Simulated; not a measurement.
# GePdF2: what a guessed cell relaxes into, part 3 of 3

Aim: relax a trial structure of GePdF2 and see where it ends.

DFT PBE, scalar-relativistic, plane waves, PAW. The steps go on from the part before.

## (5) Relaxation on the finer mesh

The end of the coarse run is made exact in the group found at a tolerance of 0.06 Å and reduced to its primitive cell. The moments had died out, so spin is switched off.

Contents of input.yaml:

```yaml
crystal:
  lattice:
    - [4.4711687592, 0.0, 0.0]
    - [-2.2355843796, 3.87214573, 0.0]
    - [0.0, 0.0, 4.1833501751]
  atoms:
    - { symbol: Ge, position: [0.3333333333, 0.6666666667, 0.1500976974] }
    - { symbol: Pd, position: [0.0, 0.0, 0.2228515451] }
    - { symbol: F, position: [0.0, 0.0, 0.7221340903] }
    - { symbol: F, position: [0.3333333333, 0.6666666667, 0.7147667172] }
basis:
  ecutwfc: 420
kpoints:
  mp_grid: { grid: [12, 12, 12] }
hamiltonian:
  xc: pbe
scf:
  occupations: { method: gaussian, width: 0.1 }
output:
  forces: true
  stress: true
  eigenvalues: true
relax:
  adjacent_minimum: "off"
  f_tol: 0.01
  max_steps: 80
  cell: { stress_tol: 0.05 }
```

Command:

```console
$ dft run input.yaml --threads 1 --pin off --max-ram 2560MiB --backend cpu --events-out ev --progress --plain --runs-dir out
```

The program printed:

```text
Warning: RAYON_NUM_THREADS=1 ignored (pool sized by the plan → 1); use --threads N
Engine: dft, aarch64-unknown-linux-gnu
Pseudopotentials: kind: paw
Pseudopotential: Ge, paw, valence charge 14, recommended cutoff 420 eV (normal), Ge.paw
Pseudopotential: Pd, paw, valence charge 18, recommended cutoff 420 eV (normal), Pd.paw
Pseudopotential: F, paw, valence charge 7, recommended cutoff 420 eV (normal), F.paw
Functional definition: PBE
  parameter kappa = 0.804
  parameter beta = 0.06672455060314922
  exchange = pbe_x(kappa = kappa, mu = beta*pi^2/3)
  correlation = pbe_c(beta = beta)
Crystal: 4 atoms, lattice volume = 72.426 Å³
Basis set: ecut = 420 eV, 1411 PW (Γ), exchange–correlation on 60×60×60 points (8 copies of the dense FFT grid, shifted against one another)
Bands: 28, of which v1, the nominal top of the filled ones, is band 23 counted from 1 (22 counted from 0)
Symmetry: 6 space group operations
Space group: P3m1 (ITA 156), of the structure as read, at distance tolerance 4.2e-5 Å
k-points: 193 of 1728 (time reversal used)
Non-local potential: Ge, projectors of the file, l = 0: 2, l = 1: 2, l = 2: 3, l = 3: 1
Non-local potential: Pd, projectors of the file, l = 0: 2, l = 1: 2, l = 2: 2, l = 3: 1
Non-local potential: F, projectors of the file, l = 0: 2, l = 1: 2, l = 2: 1
PAW form: soft (Blöchl's): semilocal exchange-correlation on the pseudo side does not see the compensation charge
PAW one-centre angular grid: Ge, 590 points (default); XC on 64 Gauss nodes
PAW one-centre angular grid: Pd, 590 points (default); XC on 64 Gauss nodes
PAW one-centre angular grid: F, 110 points (default); XC on 64 Gauss nodes
Initial density: superposition of atomic densities (neutral atoms: chi_scale 0, normalization atom), corrected by the library's trained network
Initial wavefunctions: pseudopotential atomic-orbital guess
Functional: x = pbe(κ = 0.804, μ = 0.2195149727645171), c = pbe(β = 0.06672455060314922)
SCF iter   1: F=—  HF=-12883.513811 eV  |F-HF|=—  |Δ(HF+E_count)|=         —  Δρ=1.47e-2  dr2=1.86e-1  ethr=1.77e-3  ⟨swp⟩=5.3  Hψ=22466  notcnv=0
preconditioner: auto → none  [metal: Δε(μ)=0.024 eV  Ē_g=16.125 eV  σ=0.100 eV  W_gap=0.14  n_scr=20 (ndim 8)  ℏωp=26.9 eV  f_vac=0.207  D(μ)=0.85/eV (n_scr^D=0)  sad-step TF]
SCF iter   2: F=—  HF=-12883.485545 eV  |F-HF|=—  |Δ(HF+E_count)|=   2.83e-2  Δρ=5.35e-3  dr2=1.26e-2  ethr=4.05e-4  ⟨swp⟩=2.8  Hψ=9418  notcnv=0  defer=139
SCF iter   3: F=—  HF=-12883.482476 eV  |F-HF|=—  |Δ(HF+E_count)|=   3.07e-3  Δρ=2.39e-3  dr2=2.13e-3  ethr=2.74e-5  ⟨swp⟩=2.9  Hψ=9674  notcnv=0  defer=139
SCF iter   4: F=—  HF=-12883.482998 eV  |F-HF|=—  |Δ(HF+E_count)|=   5.22e-4  Δρ=2.18e-3  dr2=3.20e-3  ethr=4.62e-6  ⟨swp⟩=2.0  Hψ=7981  notcnv=0  defer=139
SCF iter   5: F=—  HF=-12883.482341 eV  |F-HF|=—  |Δ(HF+E_count)|=   6.57e-4  Δρ=3.37e-4  dr2=3.24e-5  ethr=4.62e-6  ⟨swp⟩=2.0  Hψ=7657  notcnv=0  defer=139
SCF iter   6: F=—  HF=-12883.482250 eV  |F-HF|=—  |Δ(HF+E_count)|=   9.04e-5  Δρ=5.10e-5  dr2=1.09e-6  ethr=7.04e-8  ⟨swp⟩=2.0  Hψ=9594  notcnv=0  defer=139
SCF iter   7: F=—  HF=-12883.482251 eV  |F-HF|=—  |Δ(HF+E_count)|=   7.41e-7  Δρ=3.10e-5  dr2=4.64e-7  ethr=2.17e-10  ⟨swp⟩=8.9  Hψ=25352  notcnv=0
SCF iter   8: F=-12883.482251 eV  HF=-12883.482251 eV  |F-HF|=1.50e-9  |Δ(HF+E_count)|=   5.70e-8  Δρ=8.74e-6  dr2=2.86e-8  ethr=2.17e-10  ⟨swp⟩=3.3  Hψ=20817  notcnv=0
SCF 1 converged in 8 iterations: F = -12883.482251 eV  dr2 = 2.86e-8
relax step   1: F+E_penalty+E_count = -12883.48225094 eV  Δ(F+E_penalty+E_count) = +0.000e0 eV  max|allowed force component| = 3.037e-2 eV/Å  Δτ_max = 0.0000 Å  P = -0.061 GPa  Ω = 72.426 Å³  (8 SCF iters, dr2 threshold 1.00e-7 eV, accepted)
Crystal: 4 atoms, lattice volume = 72.476 Å³
Initial density: handed on by an earlier stage of this run
Initial wavefunctions: those handed on with the density
iter 1 solved again at ethr=8.74e-7 eV; its pass at ethr=3.10e-3 eV (dr2=4.02e-4 eV) is discarded
SCF iter   1: F=—  HF=-12883.482439 eV  |F-HF|=—  |Δ(HF+E_count)|=         —  Δρ=1.69e-3  dr2=4.05e-4  ethr=8.74e-7  ⟨swp⟩=2.0  Hψ=25298  notcnv=0
preconditioner: auto → none  [metal: Δε(μ)=0.036 eV  Ē_g=16.124 eV  σ=0.100 eV  W_gap=0.20  n_scr=20 (ndim 8)  ℏωp=26.9 eV  f_vac=0.212  D(μ)=0.85/eV (n_scr^D=0)]
SCF iter   2: F=—  HF=-12883.482420 eV  |F-HF|=—  |Δ(HF+E_count)|=   1.98e-5  Δρ=7.98e-4  dr2=6.36e-5  ethr=8.74e-7  ⟨swp⟩=2.0  Hψ=8542  notcnv=0
SCF iter   3: F=—  HF=-12883.482416 eV  |F-HF|=—  |Δ(HF+E_count)|=   3.04e-6  Δρ=3.56e-4  dr2=4.18e-5  ethr=1.38e-7  ⟨swp⟩=2.0  Hψ=8119  notcnv=0
SCF iter   4: F=—  HF=-12883.482413 eV  |F-HF|=—  |Δ(HF+E_count)|=   3.68e-6  Δρ=1.68e-4  dr2=1.47e-5  ethr=9.08e-8  ⟨swp⟩=2.0  Hψ=7866  notcnv=0
SCF iter   5: F=—  HF=-12883.482412 eV  |F-HF|=—  |Δ(HF+E_count)|=   8.30e-7  Δρ=8.43e-5  dr2=4.21e-6  ethr=3.19e-8  ⟨swp⟩=2.0  Hψ=6347  notcnv=0
SCF iter   6: F=—  HF=-12883.482411 eV  |F-HF|=—  |Δ(HF+E_count)|=   5.64e-7  Δρ=2.48e-5  dr2=3.26e-7  ethr=9.16e-9  ⟨swp⟩=1.0  Hψ=5417  notcnv=0
SCF iter   7: F=-12883.482411 eV  HF=-12883.482411 eV  |F-HF|=1.20e-8  |Δ(HF+E_count)|=   2.24e-8  Δρ=6.15e-6  dr2=1.61e-8  ethr=4.91e-10  ⟨swp⟩=4.0  Hψ=17386  notcnv=0
SCF 2 converged in 7 iterations: F = -12883.482411 eV  dr2 = 1.61e-8
relax step   2: F+E_penalty+E_count = -12883.48241136 eV  Δ(F+E_penalty+E_count) = -1.604e-4 eV  max|allowed force component| = 3.606e-2 eV/Å  Δτ_max = 0.0060 Å  P = -0.035 GPa  Ω = 72.476 Å³  energy of the carried Pulay correction = -1.106e-4 eV  (7 SCF iters, dr2 threshold 2.26e-7 eV, accepted)
Crystal: 4 atoms, lattice volume = 72.478 Å³
iter 1 solved again at ethr=1.13e-6 eV; its pass at ethr=3.10e-3 eV (dr2=5.18e-4 eV) is discarded
SCF iter   1: F=—  HF=-12883.482603 eV  |F-HF|=—  |Δ(HF+E_count)|=         —  Δρ=1.83e-3  dr2=4.86e-4  ethr=1.13e-6  ⟨swp⟩=2.0  Hψ=25438  notcnv=0
preconditioner: auto → none  [metal: Δε(μ)=0.042 eV  Ē_g=16.131 eV  σ=0.100 eV  W_gap=0.23  n_scr=20 (ndim 8)  ℏωp=26.9 eV  f_vac=0.213  D(μ)=0.83/eV (n_scr^D=0)]
SCF iter   2: F=—  HF=-12883.482590 eV  |F-HF|=—  |Δ(HF+E_count)|=   1.28e-5  Δρ=8.63e-4  dr2=9.41e-5  ethr=1.06e-6  ⟨swp⟩=2.1  Hψ=9036  notcnv=0
SCF iter   3: F=—  HF=-12883.482680 eV  |F-HF|=—  |Δ(HF+E_count)|=   8.99e-5  Δρ=5.51e-4  dr2=1.94e-4  ethr=2.05e-7  ⟨swp⟩=2.0  Hψ=9655  notcnv=0
SCF iter   4: F=—  HF=-12883.482659 eV  |F-HF|=—  |Δ(HF+E_count)|=   2.10e-5  Δρ=2.23e-4  dr2=3.32e-5  ethr=2.05e-7  ⟨swp⟩=2.3  Hψ=8136  notcnv=0
SCF iter   5: F=—  HF=-12883.482660 eV  |F-HF|=—  |Δ(HF+E_count)|=   7.22e-7  Δρ=8.40e-5  dr2=2.67e-6  ethr=7.23e-8  ⟨swp⟩=2.4  Hψ=7019  notcnv=0
SCF iter   6: F=-12883.482660 eV  HF=-12883.482660 eV  |F-HF|=1.10e-8  |Δ(HF+E_count)|=   4.06e-7  Δρ=1.61e-5  dr2=6.38e-8  ethr=1.77e-10  ⟨swp⟩=3.7  Hψ=22600  notcnv=0
SCF 3 converged in 6 iterations: F = -12883.482660 eV  dr2 = 6.38e-8
relax step   3: F+E_penalty+E_count = -12883.48265972 eV  Δ(F+E_penalty+E_count) = -2.484e-4 eV  max|allowed force component| = 1.984e-2 eV/Å  Δτ_max = 0.0090 Å  P = +0.015 GPa  Ω = 72.478 Å³  energy of the carried Pulay correction = -1.149e-4 eV  (6 SCF iters, dr2 threshold 8.13e-8 eV, accepted)
[... 11 lines left out ...]
relax step   4: F+E_penalty+E_count = -12883.48098001 eV  Δ(F+E_penalty+E_count) = +1.680e-3 eV  max|allowed force component| = 1.739e-1 eV/Å  Δτ_max = 0.0172 Å  P = -0.326 GPa  Ω = 72.381 Å³  energy of the carried Pulay correction = +1.009e-4 eV  (7 SCF iters, dr2 threshold 2.46e-8 eV, rejected (line search))
[... 14 lines left out ...]
relax step   5: F+E_penalty+E_count = -12883.48274093 eV  Δ(F+E_penalty+E_count) = -8.121e-5 eV  max|allowed force component| = 4.174e-4 eV/Å  Δτ_max = 0.0018 Å  P = -0.000 GPa  Ω = 72.453 Å³  energy of the carried Pulay correction = -5.878e-5 eV  (10 SCF iters, accepted)
[... 11 lines left out ...]
relax step   6: F+E_penalty+E_count = -12883.48294619 eV  Δ(F+E_penalty+E_count) = -2.053e-4 eV  max|allowed force component| = 4.269e-4 eV/Å  Δτ_max = 0.0000 Å  P = +0.004 GPa  Ω = 72.453 Å³  stress off target by 8.22e-2 GPa  SCF on the basis re-selected at this cell (its energy is not comparable with the rows above)  (7 SCF iters)
[... 11 lines left out ...]
relax step   7: F+E_penalty+E_count = -12883.48283539 eV  Δ(F+E_penalty+E_count) = +1.108e-4 eV  max|allowed force component| = 4.805e-4 eV/Å  Δτ_max = 0.0020 Å  P = +0.001 GPa  Ω = 72.497 Å³  energy of the carried Pulay correction = -1.329e-4 eV  (6 SCF iters, dr2 threshold 1.69e-8 eV, accepted)
iter 1 solved again at ethr=1.56e-7 eV; its pass at ethr=3.10e-3 eV (dr2=7.19e-5 eV) is discarded
SCF iter   1: F=—  HF=-12883.482900 eV  |F-HF|=—  |Δ(HF+E_count)|=         —  Δρ=1.81e-5  dr2=5.96e-8  ethr=1.56e-7  ⟨swp⟩=3.0  Hψ=34926  notcnv=0
preconditioner: auto → none  [metal: Δε(μ)=0.039 eV  Ē_g=16.132 eV  σ=0.100 eV  W_gap=0.21  n_scr=20 (ndim 8)  ℏωp=26.9 eV  f_vac=0.213  D(μ)=0.83/eV (n_scr^D=0)]
SCF iter   2: F=—  HF=-12883.482956 eV  |F-HF|=—  |Δ(HF+E_count)|=   5.62e-5  Δρ=1.42e-5  dr2=1.16e-7  ethr=1.30e-10  ⟨swp⟩=3.1  Hψ=12393  notcnv=0
SCF iter   3: F=—  HF=-12883.482956 eV  |F-HF|=—  |Δ(HF+E_count)|=   7.18e-9  Δρ=7.34e-6  dr2=1.70e-8  ethr=1.30e-10  ⟨swp⟩=2.0  Hψ=7173  notcnv=0
SCF iter   4: F=—  HF=-12883.482956 eV  |F-HF|=—  |Δ(HF+E_count)|=   3.92e-9  Δρ=5.14e-6  dr2=4.57e-9  ethr=3.69e-11  ⟨swp⟩=2.0  Hψ=6284  notcnv=0
SCF iter   5: F=—  HF=-12883.482956 eV  |F-HF|=—  |Δ(HF+E_count)|=   7.03e-9  Δρ=3.38e-6  dr2=4.16e-9  ethr=9.93e-12  ⟨swp⟩=2.0  Hψ=7859  notcnv=0
SCF iter   6: F=-12883.482956 eV  HF=-12883.482956 eV  |F-HF|=3.64e-12  |Δ(HF+E_count)|=  4.93e-10  Δρ=2.50e-7  dr2=1.96e-11  ethr=1.00e-12  ⟨swp⟩=4.0  Hψ=24515  notcnv=0
SCF 8 converged in 6 iterations: F = -12883.482956 eV  dr2 = 1.96e-11
relax step   8: F+E_penalty+E_count = -12883.48295589 eV  Δ(F+E_penalty+E_count) = -1.205e-4 eV  max|allowed force component| = 4.453e-4 eV/Å  Δτ_max = 0.0000 Å  P = +0.002 GPa  Ω = 72.497 Å³  stress off target by 5.85e-3 GPa  SCF on the basis re-selected at this cell (its energy is not comparable with the rows above)  (6 SCF iters)
basis re-selected at this cell: Δ(F+E_penalty+E_count) = -1.205e-4 eV, ΔP = +0.001 GPa vs the last step (what re-selecting the basis moved, of the pressure what is left beyond the Pulay correction that the steps carried, after the strain that the cell walked since its last selection, with what the two solves' SCF thresholds leave and, on support functions, any second-order correction that the steps lacked; it is no measure of the basis error at this ecutwfc). This SCF's stress stands 5.85e-3 GPa from its target on what of the cell is left free (relax.cell.stress_tol is 5.00e-2 GPa) and its largest allowed force component is 4.45e-4 eV/Å (relax.f_tol is 1.00e-2 eV/Å): within both
SCF converged after 6 iterations
Free energy (F): -12883.482956 eV
Harris-Foulkes:  -12883.482956 eV  (|F-HF|=3.64e-12)
Internal energy: -12883.478830 eV  (E = F + TS)
E sigma→0 (E₀):  -12883.480893 eV
Entropy (-TS):   -0.004126 eV (-1.031 meV/atom)
Fermi energy:    6.494270 eV
--- Per-component energies (eV) ---
  E_band       = -612.352188
  E_kinetic    = 1033.354996
  E_local      = -6920.126237  (includes V_loc(G=0)·N_el)
  E_nonlocal   = 781.486098
  E_hartree    = 2868.847939
  E_xc         = -400.487351
  E_vxc        = -476.027896  (∫ρ·V_xc dr)
  E_paw        = -6168.321186  (= ΣΔE_a)
  E_vpaw       = -768.739321  (= ΣTr[D̂ρ^β])
  E_aug_tail   = 0.004483  (compensation charges beyond the density's cutoff)
  E_ewald      = -4078.237573
  E_smearing   = -0.004126  (= −TS)
  E_closure    = -0.000000  (closes the sum)
  Σ components = -12883.482956   (vs F -12883.482956, Δ=0.00e0)
--- Forces (eV/Å), atoms counted from 1 ---
  atom   1  Ge     0.00000000    -0.00000000     0.00034817
  atom   2  Pd     0.00000000    -0.00000000    -0.00001714
  atom   3  F      0.00000000    -0.00000000     0.00009054
  atom   4  F      0.00000000    -0.00000000    -0.00045324
  max |Σ_I F_I| component: 3.17e-5 eV/Å
--- Stress (GPa, compression-positive) ---
        0.005847       0.000000      -0.000000
       -0.000000       0.005847       0.000000
       -0.000000       0.000000      -0.004292
  P = ⅓ Tr σ = 0.0025 GPa (0.025 kbar)
--- Band table (eV; the first three rows and the last of 193) ---
  k-point 0: bands = ["-77.9856", "-43.7639", "-43.7178", "-43.7178", "-18.9192", "-18.4119", "-18.4119", "-18.4080", "-18.4080", "-16.8899", "-16.2267", "-1.7128", "-0.2934", "1.1587", "1.1587", "1.4379", "2.8705", "2.8705", "3.4498", "3.4498", "4.0624", "4.0624", "5.1273", "9.9428", "9.9428", "10.5292", "12.7253", "13.9688"]
  k-point 1: bands = ["-77.9856", "-43.7641", "-43.7178", "-43.7178", "-18.9075", "-18.4119", "-18.4119", "-18.4081", "-18.4081", "-16.8979", "-16.2207", "-1.9715", "0.0184", "1.1651", "1.1651", "1.2653", "2.8054", "2.8054", "3.4242", "3.4242", "4.1741", "4.1741", "5.3290", "9.9061", "9.9061", "10.5970", "12.4759", "13.9755"]
  k-point 2: bands = ["-77.9856", "-43.7648", "-43.7178", "-43.7178", "-18.8746", "-18.4119", "-18.4119", "-18.4084", "-18.4084", "-16.9218", "-16.2029", "-2.4305", "0.4932", "1.0064", "1.1796", "1.1796", "2.6756", "2.6756", "3.3582", "3.3582", "4.4312", "4.4312", "5.8075", "9.8061", "9.8061", "10.7458", "11.9376", "13.9937"]
  k-point 192: bands = ["-77.9856", "-43.7676", "-43.7182", "-43.7180", "-18.7203", "-18.4142", "-18.4140", "-18.4102", "-18.4102", "-16.9617", "-16.2127", "-3.0483", "-0.6033", "0.7597", "1.7534", "1.8449", "2.9610", "3.0516", "3.5799", "3.6698", "5.1481", "5.1536", "5.2366", "5.7835", "9.0727", "11.2325", "14.1448", "14.5937"]
--- Relaxed structure (6 steps of the walk, 5 accepted, 2 SCFs on fresh bases) ---
  F+E_penalty+E_count = -12883.48295589 eV   max|allowed force component| = 4.453e-4 eV/Å   (the final SCF, on the basis selected at the relaxed cell)
  cell:  # Å, volume = 72.4973 Å³
    - [4.480615433244725, 6.991943385577592e-19, -8.53878974260477e-33]
    - [-2.2403077166223624, 3.8803267897785503, 1.2141288146918538e-32]
    - [-7.98912979782112e-33, 8.504557526712806e-33, 4.169804483306641]
  atoms:
    - { symbol: Ge, position: [0.3333333333333333, 0.6666666666666666, 0.1545840776391945] }
    - { symbol: Pd, position: [-6.01190103872345e-33, -3.700743415524895e-17, 0.21984519015521947] }
    - { symbol: F, position: [-8.750246838428896e-33, -3.700743415524895e-17, 0.7191882377270558] }
    - { symbol: F, position: [0.3333333333333333, 0.6666666666666666, 0.7162325444785304] }
```

Wall time 11 min (1 thread of Arm Neoverse N1, shared host); peak memory 0.63 GiB.

Step by step:

| step | energy from step 1 (eV/cell) | largest force component (eV/Å) | pressure (GPa) | volume (Å³) |
| --- | --- | --- | --- | --- |
| 1 | 0.0000 | 0.0304 | -0.06 | 72.43 |
| 2 | -0.0002 | 0.0361 | -0.03 | 72.48 |
| 3 | -0.0004 | 0.0198 | 0.01 | 72.48 |
| 4 | 0.0013 | 0.1739 | -0.33 | 72.38 |
| 5 | -0.0005 | 0.0004 | 0.00 | 72.45 |
| 6 | -0.0007 | 0.0004 | 0.00 | 72.45 |
| 7 | -0.0006 | 0.0005 | 0.00 | 72.50 |
| 8 | -0.0007 | 0.0004 | 0.00 | 72.50 |

Step 1 is the start. Steps 6, 8 each repeat the geometry before them on a plane-wave basis chosen anew, so the energy can jump there without any move. Step 4 was tried and not accepted.

|  | before | after | change |
| --- | --- | --- | --- |
| a (Å) | 4.471 | 4.481 | +0.2 % |
| b (Å) | 4.471 | 4.481 | +0.2 % |
| c (Å) | 4.183 | 4.170 | -0.3 % |
| volume (Å³/atom) | 18.11 | 18.12 | +0.1 % |
| shortest distance (Å) | 1.821 | 1.828 | +0.4 % |
| space group (0.01 Å) | P3m1 | P3m1 | same |

Forces and stress were held to the start's 6 operations: a distortion of lower symmetry was not tested.

## (6) Summary of results

The summary covers parts 1 to 3. Changes of volume or cell count from the first structure of part 1.

```
                                                              quantity                                                                       value
                                symmetry at the end (tolerance 0.05 Å)                                                  space group P3m1 (No. 156)
                                                     conventional cell  a = 4.481 Å, b = 4.481 Å, c = 4.170 Å, α = 90.00°, β = 90.00°, γ = 120.00°
                                                                volume                                                               18.12 Å³/atom
energy over the elements (uncorrected; H, N, O, F and Cl as molecules)                                                               -1.12 eV/atom
                                                       gap on the mesh                                                                none (metal)
```

**Reading.** The space group P3m1 (No. 156) is kept, and the volume per atom shrinks by 25.7 % from the first guess. It lies below the elements, which doesn't yet make it stable: competing phases were not computed in this session. No finished test with a distortion of lower symmetry is shown, so the end may be a saddle point. Other magnetic orders were not searched.
